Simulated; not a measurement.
# Fe2Ni: what a guessed cell relaxes into, part 2 of 4

Aim: relax a trial structure of Fe2Ni and see where it ends.

DFT PBE, scalar-relativistic, plane waves, PAW. The steps go on from the part before.

## 3. A loose first relaxation

input.yaml

```yaml
crystal:
  lattice:
    - [2.06982397, -2.42359345, 0.0]
    - [2.06982397, 2.42359345, 0.0]
    - [0.0, 0.0, 3.87300468]
  atoms:
    - { symbol: Fe, position: [0.0, 0.5, 0.5], spin: -4.0 }
    - { symbol: Fe, position: [0.5, 0.0, 0.5], spin: -4.0 }
    - { symbol: Ni, position: [0.5, 0.5, 0.0], spin: -2.0 }
basis:
  ecutwfc: 420
kpoints:
  mp_grid: { grid: [6, 6, 4] }
hamiltonian:
  xc: pbe
scf:
  occupations: { method: gaussian, width: 0.1 }
  lower_state_search: "off"
output:
  forces: true
  stress: true
  eigenvalues: true
  populations: true
magnetization:
  spin_polarized: true
relax:
  adjacent_minimum: "off"
  f_tol: 0.04
  max_steps: 70
  cell: { stress_tol: 0.4 }
```

Started as:

```
> dft run input.yaml --threads 4 --pin off --max-ram 8192MiB --backend cpu --events-out ev --progress --plain --runs-dir out
```

Standard output:

```text
Warning: RAYON_NUM_THREADS=4 ignored (pool sized by the plan → 4); use --threads N
Engine: dft, aarch64-unknown-linux-gnu
Pseudopotentials: kind: paw
Pseudopotential: Fe, paw, valence charge 16, recommended cutoff 420 eV (normal), Fe.paw
Pseudopotential: Ni, paw, valence charge 18, recommended cutoff 420 eV (normal), Ni.paw
Functional definition: PBE
  parameter kappa = 0.804
  parameter beta = 0.06672455060314922
  exchange = pbe_x(kappa = kappa, mu = beta*pi^2/3)
  correlation = pbe_c(beta = beta)
Crystal: 3 atoms, lattice volume = 38.857 Å³
Basis set: ecut = 420 eV, 775 PW (Γ), exchange–correlation on 48×48×54 points (8 copies of the dense FFT grid, shifted against one another)
Bands: 36, of which v1, the nominal top of the filled ones, is band 25 counted from 1 (24 counted from 0)
Symmetry: 8 space group operations
Space group: Cmmm (ITA 65), of the structure as read, at distance tolerance 3.4e-5 Å
Magnetic group: BNS 65.481 (UNI 579), of the structure as read, at distance tolerance 3.4e-5 Å
k-points: 39 of 144
Non-local potential: Fe, projectors of the file, l = 0: 3, l = 1: 2, l = 2: 3, l = 3: 1
Non-local potential: Ni, projectors of the file, l = 0: 3, l = 1: 2, l = 2: 3, l = 3: 1
PAW form: soft (Blöchl's): semilocal exchange-correlation on the pseudo side does not see the compensation charge
PAW one-centre angular grid: Fe, 590 points (default); XC on 64 Gauss nodes
PAW one-centre angular grid: Ni, 590 points (default); XC on 64 Gauss nodes
Initial density: superposition of atomic densities (chi_scale 0.1, normalization cell)
Starting moments: Σ|m| = 10 μB on 3 of 3 sites
Initial wavefunctions: pseudopotential atomic-orbital guess
Functional: x = pbe(κ = 0.804, μ = 0.2195149727645171), c = pbe(β = 0.06672455060314922)
iter 1 solved again at ethr=2.05e-3 eV; its pass at ethr=3.10e-3 eV (dr2=1.02e0 eV) is discarded
SCF iter   1: F=—  HF=-14797.452343 eV  |F-HF|=—  |Δ(HF+E_count)|=         —  Δρ=1.14e-1 (↑1.14e-1 ↓8.66e-2)  dr2=1.03e0  dr2_m=3.40e0  M=-6.563 μB ∫|m|=6.736 μB  β_m=0.30  ethr=2.05e-3  ⟨swp⟩=1.2  Hψ=13407  notcnv=0
Mixer restart at iter 1: flushing history
preconditioner: auto → Kerker (q_TF=auto, 2.845 Å⁻¹)  [metal: Δε(μ)=0.028 eV  Ē_g=10.073 eV  σ=0.100 eV  W_gap=0.16  n_scr=16 (ndim 8)  ℏωp=30.4 eV  f_vac=0.000  D(μ)=3.71/eV (n_scr^D=44)]
spin=Collinear: Kerker preconditioning applied to the charge; magnetization (m = ρ↑ − ρ↓) channel mixes plain (no charge-response kernel on spin).
spin-set hold released at iteration 1 (the charge has settled, or the pull on large starting moments outlasts its swing): the magnetisation degrees of freedom join the quasi-Newton model from the next iteration; the mixer history was flushed
SCF iter   2: F=—  HF=-14797.702435 eV  |F-HF|=—  |Δ(HF+E_count)|=   2.50e-1  Δρ=7.80e-2 (↑7.80e-2 ↓6.88e-2)  dr2=5.81e-1  dr2_m=1.81e0  M=-6.506 μB ∫|m|=6.690 μB  β_m=0.65  ethr=2.05e-3  ⟨swp⟩=2.1  Hψ=3640  notcnv=0
SCF iter   3: F=—  HF=-14798.160864 eV  |F-HF|=—  |Δ(HF+E_count)|=   4.58e-1  Δρ=5.21e-2 (↑5.21e-2 ↓1.74e-2)  dr2=7.53e-1  dr2_m=2.82e-1  M=-5.688 μB ∫|m|=5.955 μB  β_m=0.57  ethr=1.16e-3  ⟨swp⟩=2.4  Hψ=4831  notcnv=0  defer=53
SCF iter   4: F=—  HF=-14798.215549 eV  |F-HF|=—  |Δ(HF+E_count)|=   5.47e-2  Δρ=7.57e-2 (↑7.57e-2 ↓2.21e-2)  dr2=3.10e0  dr2_m=3.29e-1  M=-5.626 μB ∫|m|=5.884 μB  β_m=0.37  ethr=1.16e-3  ⟨swp⟩=2.4  Hψ=4728  notcnv=0  defer=248  recentre
SCF iter   5: F=—  HF=-14798.101924 eV  |F-HF|=—  |Δ(HF+E_count)|=   1.14e-1  Δρ=2.02e-2 (↑2.02e-2 ↓1.70e-2)  dr2=5.09e-2  dr2_m=1.07e-1  M=-5.437 μB ∫|m|=5.715 μB  β_m=0.60  ethr=1.16e-3  ⟨swp⟩=2.1  Hψ=3640  notcnv=0  defer=250
SCF iter   6: F=—  HF=-14798.138406 eV  |F-HF|=—  |Δ(HF+E_count)|=   3.65e-2  Δρ=2.41e-2 (↑2.41e-2 ↓6.88e-3)  dr2=3.02e-1  dr2_m=3.09e-2  M=-5.040 μB ∫|m|=5.304 μB  β_m=0.69  ethr=1.02e-4  ⟨swp⟩=2.0  Hψ=4842  notcnv=0  defer=251
SCF iter   7: F=—  HF=-14798.132341 eV  |F-HF|=—  |Δ(HF+E_count)|=   6.07e-3  Δρ=6.86e-3 (↑6.86e-3 ↓4.75e-3)  dr2=9.87e-3  dr2_m=8.96e-3  M=-4.943 μB ∫|m|=5.188 μB  β_m=0.84  ethr=1.02e-4  ⟨swp⟩=2.2  Hψ=3506  notcnv=0  defer=251
SCF iter   8: F=—  HF=-14798.135862 eV  |F-HF|=—  |Δ(HF+E_count)|=   3.52e-3  Δρ=3.53e-3 (↑2.03e-3 ↓3.53e-3)  dr2=1.06e-3  dr2_m=2.48e-3  M=-4.842 μB ∫|m|=5.065 μB  β_m=0.92  ethr=1.97e-5  ⟨swp⟩=1.9  Hψ=3300  notcnv=0  defer=251
SCF iter   9: F=—  HF=-14798.136691 eV  |F-HF|=—  |Δ(HF+E_count)|=   8.30e-4  Δρ=3.00e-3 (↑3.00e-3 ↓2.66e-3)  dr2=6.58e-3  dr2_m=1.14e-3  M=-4.781 μB ∫|m|=4.998 μB  β_m=0.87  ethr=2.12e-6  ⟨swp⟩=2.2  Hψ=4279  notcnv=0  defer=251
SCF iter  10: F=—  HF=-14798.136591 eV  |F-HF|=—  |Δ(HF+E_count)|=   9.99e-5  Δρ=9.47e-4 (↑9.47e-4 ↓8.05e-4)  dr2=5.67e-4  dr2_m=1.12e-4  M=-4.752 μB ∫|m|=4.963 μB  β_m=0.93  ethr=2.12e-6  ⟨swp⟩=2.2  Hψ=3602  notcnv=0  defer=251
SCF iter  11: F=—  HF=-14798.136598 eV  |F-HF|=—  |Δ(HF+E_count)|=   6.39e-6  Δρ=7.21e-4 (↑7.21e-4 ↓3.16e-4)  dr2=3.07e-4  dr2_m=2.43e-5  M=-4.763 μB ∫|m|=4.976 μB  β_m=0.93  ethr=1.13e-6  ⟨swp⟩=1.4  Hψ=2709  notcnv=0  defer=251
SCF iter  12: F=—  HF=-14798.136584 eV  |F-HF|=—  |Δ(HF+E_count)|=   1.39e-5  Δρ=2.82e-4 (↑2.70e-4 ↓2.82e-4)  dr2=6.90e-5  dr2_m=9.61e-6  M=-4.758 μB ∫|m|=4.971 μB  β_m=0.96  ethr=6.15e-7  ⟨swp⟩=1.1  Hψ=2564  notcnv=0  defer=251
SCF iter  13: F=—  HF=-14798.136597 eV  |F-HF|=—  |Δ(HF+E_count)|=   1.31e-5  Δρ=7.11e-5 (↑4.55e-5 ↓7.11e-5)  dr2=3.15e-6  dr2_m=4.55e-7  M=-4.757 μB ∫|m|=4.970 μB  β_m=0.98  ethr=1.38e-7  ⟨swp⟩=1.0  Hψ=2557  notcnv=0  defer=251
SCF iter  14: F=—  HF=-14798.136597 eV  |F-HF|=—  |Δ(HF+E_count)|=   6.65e-8  Δρ=2.42e-5 (↑2.42e-5 ↓1.05e-5)  dr2=3.58e-7  dr2_m=2.73e-8  M=-4.757 μB ∫|m|=4.969 μB  β_m=0.96  ethr=6.30e-9  ⟨swp⟩=1.6  Hψ=2822  notcnv=0  defer=251
SCF iter  15: F=-14798.136597 eV  HF=-14798.136597 eV  |F-HF|=2.11e-8  |Δ(HF+E_count)|=   6.06e-9  Δρ=5.90e-6 (↑4.57e-6 ↓5.90e-6)  dr2=3.19e-8  dr2_m=1.78e-9  M=-4.757 μB ∫|m|=4.970 μB  ethr=2.00e-10  ⟨swp⟩=8.1  Hψ=13011  notcnv=0
SCF 1 converged in 15 iterations: F = -14798.136597 eV  dr2 = 3.19e-8
relax step   1: F+E_penalty+E_count = -14798.13659674 eV  Δ(F+E_penalty+E_count) = +0.000e0 eV  max|allowed force component| = 8.415e-30 eV/Å  Δτ_max = 0.0000 Å  P = +8.959 GPa  Ω = 38.857 Å³  (15 SCF iters, dr2 threshold 1.00e-7 eV, accepted)
[... from here on, the SCF cycles and remarks between the steps are left out ...]
relax step   2: F+E_penalty+E_count = -14798.52779628 eV  Δ(F+E_penalty+E_count) = -3.912e-1 eV  max|allowed force component| = 1.683e-29 eV/Å  Δτ_max = 0.0000 Å  P = +6.922 GPa  Ω = 39.756 Å³  energy of the carried Pulay correction = -8.531e-4 eV  (13 SCF iters, dr2 threshold 3.00e-7 eV, accepted)
relax step   3: F+E_penalty+E_count = -14798.78308493 eV  Δ(F+E_penalty+E_count) = -2.553e-1 eV  max|allowed force component| = 1.683e-29 eV/Å  Δτ_max = 0.0000 Å  P = +2.187 GPa  Ω = 40.863 Å³  energy of the carried Pulay correction = -1.826e-3 eV  (12 SCF iters, dr2 threshold 3.00e-7 eV, accepted)
relax step   4: F+E_penalty+E_count = -14798.90101265 eV  Δ(F+E_penalty+E_count) = -1.179e-1 eV  max|allowed force component| = 5.469e-29 eV/Å  Δτ_max = 0.0000 Å  P = -0.183 GPa  Ω = 41.174 Å³  energy of the carried Pulay correction = -2.370e-3 eV  (11 SCF iters, dr2 threshold 3.00e-7 eV, accepted)
relax step   5: F+E_penalty+E_count = -14798.92246055 eV  Δ(F+E_penalty+E_count) = -2.145e-2 eV  max|allowed force component| = 1.683e-29 eV/Å  Δτ_max = 0.0000 Å  P = +1.003 GPa  Ω = 40.936 Å³  energy of the carried Pulay correction = -2.397e-3 eV  (11 SCF iters, dr2 threshold 3.00e-7 eV, accepted)
relax step   6: F+E_penalty+E_count = -14798.92848130 eV  Δ(F+E_penalty+E_count) = -6.021e-3 eV  max|allowed force component| = 8.415e-30 eV/Å  Δτ_max = 0.0000 Å  P = -0.907 GPa  Ω = 41.326 Å³  energy of the carried Pulay correction = -2.727e-3 eV  (12 SCF iters, dr2 threshold 3.00e-7 eV, accepted)
relax step   7: F+E_penalty+E_count = -14798.93048190 eV  Δ(F+E_penalty+E_count) = -2.001e-3 eV  max|allowed force component| = 1.683e-29 eV/Å  Δτ_max = 0.0000 Å  P = +0.097 GPa  Ω = 41.109 Å³  energy of the carried Pulay correction = -2.567e-3 eV  (7 SCF iters, dr2 threshold 3.00e-7 eV, accepted)
relax step   8: F+E_penalty+E_count = -14798.93067751 eV  Δ(F+E_penalty+E_count) = -1.956e-4 eV  max|allowed force component| = 1.262e-29 eV/Å  Δτ_max = 0.0000 Å  P = +0.066 GPa  Ω = 41.138 Å³  energy of the carried Pulay correction = -2.568e-3 eV  (6 SCF iters, dr2 threshold 3.00e-7 eV, accepted)
relax step   9: F+E_penalty+E_count = -14798.99582247 eV  Δ(F+E_penalty+E_count) = -6.514e-2 eV  max|allowed force component| = 2.104e-29 eV/Å  Δτ_max = 0.0000 Å  P = +2.797 GPa  Ω = 41.138 Å³  stress off target by 6.56e0 GPa  SCF on the basis re-selected at this cell (its energy is not comparable with the rows above)  (11 SCF iters)
relax step  10: F+E_penalty+E_count = -14799.05106624 eV  Δ(F+E_penalty+E_count) = -5.524e-2 eV  max|allowed force component| = 6.732e-29 eV/Å  Δτ_max = 0.0000 Å  P = +2.667 GPa  Ω = 41.434 Å³  energy of the carried Pulay correction = -1.292e-4 eV  (10 SCF iters, dr2 threshold 3.00e-7 eV, accepted)
relax step  11: F+E_penalty+E_count = -14799.10091238 eV  Δ(F+E_penalty+E_count) = -4.985e-2 eV  max|allowed force component| = 1.683e-29 eV/Å  Δτ_max = 0.0000 Å  P = +2.169 GPa  Ω = 41.483 Å³  energy of the carried Pulay correction = -1.472e-4 eV  (11 SCF iters, dr2 threshold 3.00e-7 eV, accepted)
relax step  12: F+E_penalty+E_count = -14799.13239729 eV  Δ(F+E_penalty+E_count) = -3.148e-2 eV  max|allowed force component| = 1.683e-29 eV/Å  Δτ_max = 0.0000 Å  P = -1.203 GPa  Ω = 41.677 Å³  energy of the carried Pulay correction = -2.377e-4 eV  (11 SCF iters, dr2 threshold 3.00e-7 eV, accepted)
relax step  13: F+E_penalty+E_count = -14799.16697203 eV  Δ(F+E_penalty+E_count) = -3.457e-2 eV  max|allowed force component| = 1.683e-29 eV/Å  Δτ_max = 0.0000 Å  P = +1.568 GPa  Ω = 40.615 Å³  energy of the carried Pulay correction = +2.418e-4 eV  (13 SCF iters, dr2 threshold 3.00e-7 eV, accepted)
relax step  14: F+E_penalty+E_count = -14799.09316718 eV  Δ(F+E_penalty+E_count) = +7.380e-2 eV  max|allowed force component| = 1.683e-29 eV/Å  Δτ_max = 0.0000 Å  P = +3.749 GPa  Ω = 39.977 Å³  energy of the carried Pulay correction = +4.503e-4 eV  (13 SCF iters, dr2 threshold 3.00e-7 eV, rejected (line search))
relax step  15: F+E_penalty+E_count = -14799.17391791 eV  Δ(F+E_penalty+E_count) = -6.946e-3 eV  max|allowed force component| = 1.262e-29 eV/Å  Δτ_max = 0.0000 Å  P = -0.117 GPa  Ω = 40.896 Å³  energy of the carried Pulay correction = +1.370e-4 eV  (17 SCF iters, accepted)
relax step  16: F+E_penalty+E_count = -14799.17429846 eV  Δ(F+E_penalty+E_count) = -3.805e-4 eV  max|allowed force component| = 1.683e-29 eV/Å  Δτ_max = 0.0000 Å  P = +0.092 GPa  Ω = 40.884 Å³  energy of the carried Pulay correction = +1.379e-4 eV  (10 SCF iters, dr2 threshold 3.00e-7 eV, accepted)
relax step  17: F+E_penalty+E_count = -14799.23181296 eV  Δ(F+E_penalty+E_count) = -5.751e-2 eV  max|allowed force component| = 8.415e-30 eV/Å  Δτ_max = 0.0000 Å  P = +2.759 GPa  Ω = 40.884 Å³  stress off target by 4.25e0 GPa  SCF on the basis re-selected at this cell (its energy is not comparable with the rows above)  (11 SCF iters)
relax step  18: F+E_penalty+E_count = -14799.25886351 eV  Δ(F+E_penalty+E_count) = -2.705e-2 eV  max|allowed force component| = 8.415e-30 eV/Å  Δτ_max = 0.0000 Å  P = +1.175 GPa  Ω = 41.461 Å³  energy of the carried Pulay correction = -2.401e-4 eV  (9 SCF iters, dr2 threshold 3.00e-7 eV, accepted)
relax step  19: F+E_penalty+E_count = -14799.28037386 eV  Δ(F+E_penalty+E_count) = -2.151e-2 eV  max|allowed force component| = 2.609e-28 eV/Å  Δτ_max = 0.0000 Å  P = +0.264 GPa  Ω = 41.940 Å³  energy of the carried Pulay correction = -4.240e-4 eV  (13 SCF iters, dr2 threshold 3.00e-7 eV, accepted)
relax step  20: F+E_penalty+E_count = -14799.29675905 eV  Δ(F+E_penalty+E_count) = -1.639e-2 eV  max|allowed force component| = 1.262e-29 eV/Å  Δτ_max = 0.0000 Å  P = -0.230 GPa  Ω = 42.184 Å³  energy of the carried Pulay correction = -5.062e-4 eV  (10 SCF iters, dr2 threshold 3.00e-7 eV, accepted)
relax step  21: F+E_penalty+E_count = -14799.29465279 eV  Δ(F+E_penalty+E_count) = +2.106e-3 eV  max|allowed force component| = 2.104e-29 eV/Å  Δτ_max = 0.0000 Å  P = -1.496 GPa  Ω = 42.340 Å³  energy of the carried Pulay correction = -5.667e-4 eV  (11 SCF iters, dr2 threshold 3.00e-7 eV, rejected (line search))
relax step  22: F+E_penalty+E_count = -14799.30066639 eV  Δ(F+E_penalty+E_count) = -3.907e-3 eV  max|allowed force component| = 1.473e-28 eV/Å  Δτ_max = 0.0000 Å  P = -0.070 GPa  Ω = 42.050 Å³  energy of the carried Pulay correction = -4.440e-4 eV  (11 SCF iters, accepted)
relax step  23: F+E_penalty+E_count = -14799.31138826 eV  Δ(F+E_penalty+E_count) = -1.072e-2 eV  max|allowed force component| = 1.304e-28 eV/Å  Δτ_max = 0.0000 Å  P = +0.516 GPa  Ω = 42.050 Å³  stress off target by 1.51e0 GPa  SCF on the basis re-selected at this cell (its energy is not comparable with the rows above)  (10 SCF iters)
relax step  24: F+E_penalty+E_count = -14799.31629439 eV  Δ(F+E_penalty+E_count) = -4.906e-3 eV  max|allowed force component| = 1.079e-28 eV/Å  Δτ_max = 0.0000 Å  P = +0.112 GPa  Ω = 42.221 Å³  energy of the carried Pulay correction = -7.447e-5 eV  (8 SCF iters, dr2 threshold 3.00e-7 eV, accepted)
relax step  25: F+E_penalty+E_count = -14799.31720408 eV  Δ(F+E_penalty+E_count) = -9.097e-4 eV  max|allowed force component| = 4.207e-29 eV/Å  Δτ_max = 0.0000 Å  P = -0.130 GPa  Ω = 42.279 Å³  energy of the carried Pulay correction = -1.021e-4 eV  (8 SCF iters, dr2 threshold 3.00e-7 eV, accepted)
relax step  26: F+E_penalty+E_count = -14799.31736204 eV  Δ(F+E_penalty+E_count) = -1.580e-4 eV  max|allowed force component| = 4.628e-29 eV/Å  Δτ_max = 0.0000 Å  P = -0.128 GPa  Ω = 42.279 Å³  stress off target by 3.34e-1 GPa  SCF on the basis re-selected at this cell (its energy is not comparable with the rows above)  (6 SCF iters)
basis re-selected at this cell: Δ(F+E_penalty+E_count) = -1.580e-4 eV, ΔP = +0.002 GPa vs the last step (what re-selecting the basis moved, of the pressure what is left beyond the Pulay correction that the steps carried, after the strain that the cell walked since its last selection, with what the two solves' SCF thresholds leave and, on support functions, any second-order correction that the steps lacked; it is no measure of the basis error at this ecutwfc). This SCF's stress stands 3.34e-1 GPa from its target on what of the cell is left free (relax.cell.stress_tol is 4.00e-1 GPa) and its largest allowed force component is 4.63e-29 eV/Å (relax.f_tol is 4.00e-2 eV/Å): within both
SCF converged after 6 iterations
Magnetization: -6.3391 μB (21.8305 up, 28.1695 down)
Absolute magnetization: 6.7610 μB (∫|ρ↑−ρ↓|, with the PAW one-centre terms)
Spin contamination: 0.1421 ħ² per cell (⟨S²⟩ above its minimum at these occupations)
Per-site moments (μB) at R_I (Å): [(-2.815791940727776, 1.0026959923579046), (-2.8157919407277756, 1.0026959923579046), (-0.7417523923567775, 1.0026959923579046)]
Free energy (F): -14799.317362 eV
Harris-Foulkes:  -14799.317362 eV  (|F-HF|=3.54e-9)
Internal energy: -14799.298870 eV  (E = F + TS)
E sigma→0 (E₀):  -14799.308116 eV
Entropy (-TS):   -0.018492 eV (-6.164 meV/atom)
Fermi energy:    14.266254 eV
--- Per-component energies (eV) ---
  E_band       = -934.018719
  E_kinetic    = 976.134147
  E_local      = -9416.795630  (includes V_loc(G=0)·N_el)
  E_nonlocal   = 1078.497686
  E_hartree    = 3981.834777
  E_xc         = -317.242176
  E_vxc        = -408.385196  (∫ρ·V_xc dr)
  E_paw        = -4365.238866  (= ΣΔE_a)
  E_vpaw       = -1127.143402  (= ΣTr[D̂ρ^β])
  E_aug_tail   = 0.002304  (compensation charges beyond the density's cutoff)
  E_ewald      = -6736.491113
  E_smearing   = -0.018492  (= −TS)
  E_closure    = -0.000000  (closes the sum)
  Σ components = -14799.317362   (vs F -14799.317362, Δ=0.00e0)
--- Forces (eV/Å), atoms counted from 1 ---
  atom   1  Fe    -0.00000000     0.00000000     0.00000000
  atom   2  Fe    -0.00000000     0.00000000     0.00000000
  atom   3  Ni    -0.00000000     0.00000000     0.00000000
  max |Σ_I F_I| component: 1.64e-28 eV/Å
--- Stress (GPa, compression-positive) ---
       -0.041759      -0.000000      -0.000000
       -0.000000      -0.009625       0.000000
       -0.000000       0.000000      -0.333595
  P = ⅓ Tr σ = -0.1283 GPa (-1.283 kbar)
--- Band table (eV; the first three rows and the last of 78) ---
  k-point 0 ↑: bands = ["-88.9253", "-71.2084", "-71.1875", "-49.3933", "-49.3210", "-49.2151", "-37.4113", "-37.3519", "-37.3025", "-37.2022", "-37.1865", "-37.1632", "6.2215", "10.2638", "10.6368", "11.1327", "12.3741", "12.3865", "12.7830", "13.4864", "13.6287", "14.6016", "14.6835", "15.4522", "15.5677", "15.6953", "15.8328", "15.8659", "15.8683", "16.2649", "20.5534", "21.3401", "21.9148", "26.5345", "29.1961", "30.1206"]
[... 3 lines left out ...]
--- Relaxed structure (22 steps of the walk, 20 accepted, 4 SCFs on fresh bases) ---
  F+E_penalty+E_count = -14799.31736204 eV   max|allowed force component| = 4.628e-29 eV/Å   (the final SCF, on the basis selected at the relaxed cell)
  cell:  # Å, volume = 42.2790 Å³
    - [2.5806100165657284, -3.27250376397484, 0.0]
    - [2.5806100165657284, 3.27250376397484, 0.0]
    - [0.0, 0.0, 2.5031781745848436]
  atoms:
    - { symbol: Fe, position: [-5.551115123125783e-17, 0.5, 0.5000000000000001] }
    - { symbol: Fe, position: [0.5, -5.551115123125783e-17, 0.5000000000000001] }
    - { symbol: Ni, position: [0.5, 0.5, 0.0] }
--- Löwdin populations: 3 sites ---
  site symbol       q [e]    m [muB]
     0     Fe     15.7686    -2.9102
     1     Fe     15.7686    -2.9102
     2     Ni     17.8370    -0.7115
  spilling = 0.012517 (of n_electrons = 50.000000)
```

Wall time 74 s (4 threads of Arm Neoverse V1, shared host); peak memory 0.43 GiB.

The steps of the relaxation:

| step | E - E(step 1) (eV/cell) | largest force component (eV/Å) | pressure (GPa) | volume (Å³) |
| --- | --- | --- | --- | --- |
| 1 | 0.0000 | 0.0000 | 8.96 | 38.86 |
| 2 | -0.3912 | 0.0000 | 6.92 | 39.76 |
| 3 | -0.6465 | 0.0000 | 2.19 | 40.86 |
| 4 | -0.7644 | 0.0000 | -0.18 | 41.17 |
| 5 | -0.7859 | 0.0000 | 1.00 | 40.94 |
| 6 | -0.7919 | 0.0000 | -0.91 | 41.33 |
| 7 | -0.7939 | 0.0000 | 0.10 | 41.11 |
| 8 | -0.7941 | 0.0000 | 0.07 | 41.14 |
| 9 | -0.8592 | 0.0000 | 2.80 | 41.14 |
| 10 | -0.9145 | 0.0000 | 2.67 | 41.43 |
| 11 | -0.9643 | 0.0000 | 2.17 | 41.48 |
| 12 | -0.9958 | 0.0000 | -1.20 | 41.68 |
| 13 | -1.0304 | 0.0000 | 1.57 | 40.61 |
| 14 | -0.9566 | 0.0000 | 3.75 | 39.98 |
| 15 | -1.0373 | 0.0000 | -0.12 | 40.90 |
| 16 | -1.0377 | 0.0000 | 0.09 | 40.88 |
| 17 | -1.0952 | 0.0000 | 2.76 | 40.88 |
| 18 | -1.1223 | 0.0000 | 1.17 | 41.46 |
| 19 | -1.1438 | 0.0000 | 0.26 | 41.94 |
| 20 | -1.1602 | 0.0000 | -0.23 | 42.18 |
| 21 | -1.1581 | 0.0000 | -1.50 | 42.34 |
| 22 | -1.1641 | 0.0000 | -0.07 | 42.05 |
| 23 | -1.1748 | 0.0000 | 0.52 | 42.05 |
| 24 | -1.1797 | 0.0000 | 0.11 | 42.22 |
| 25 | -1.1806 | 0.0000 | -0.13 | 42.28 |
| 26 | -1.1808 | 0.0000 | -0.13 | 42.28 |

Step 1 is the start. Steps 9, 17, 23, 26 each repeat the geometry before them on a plane-wave basis chosen anew, so the energy can jump there without any move. Steps 14, 21 were tried and not accepted.

Lengths and angles in the start's conventional setting:

|  | before | after | change |
| --- | --- | --- | --- |
| a (Å) | 4.140 | 5.161 | +24.7 % |
| b (Å) | 4.847 | 6.545 | +35.0 % |
| c (Å) | 3.873 | 2.503 | -35.4 % |
| volume (Å³/atom) | 12.95 | 14.09 | +8.8 % |
| shortest distance (Å) | 2.070 | 2.431 | +17.4 % |
| space group (0.01 Å) | Cmmm | Cmmm | same |

Forces and stress were held to the start's 8 operations: a distortion of lower symmetry was not tested.

Site by site:

```
atom  moment in the atom's sphere (μB)  Löwdin electrons
 Fe1                             -2.82             15.77
 Fe2                             -2.82             15.77
 Ni3                             -0.74             17.84
```

The Löwdin counts miss 0.63 of the 50 electrons, which the atomic orbitals do not span, so they are no charges.

(Part 2 of 4 ends here.)
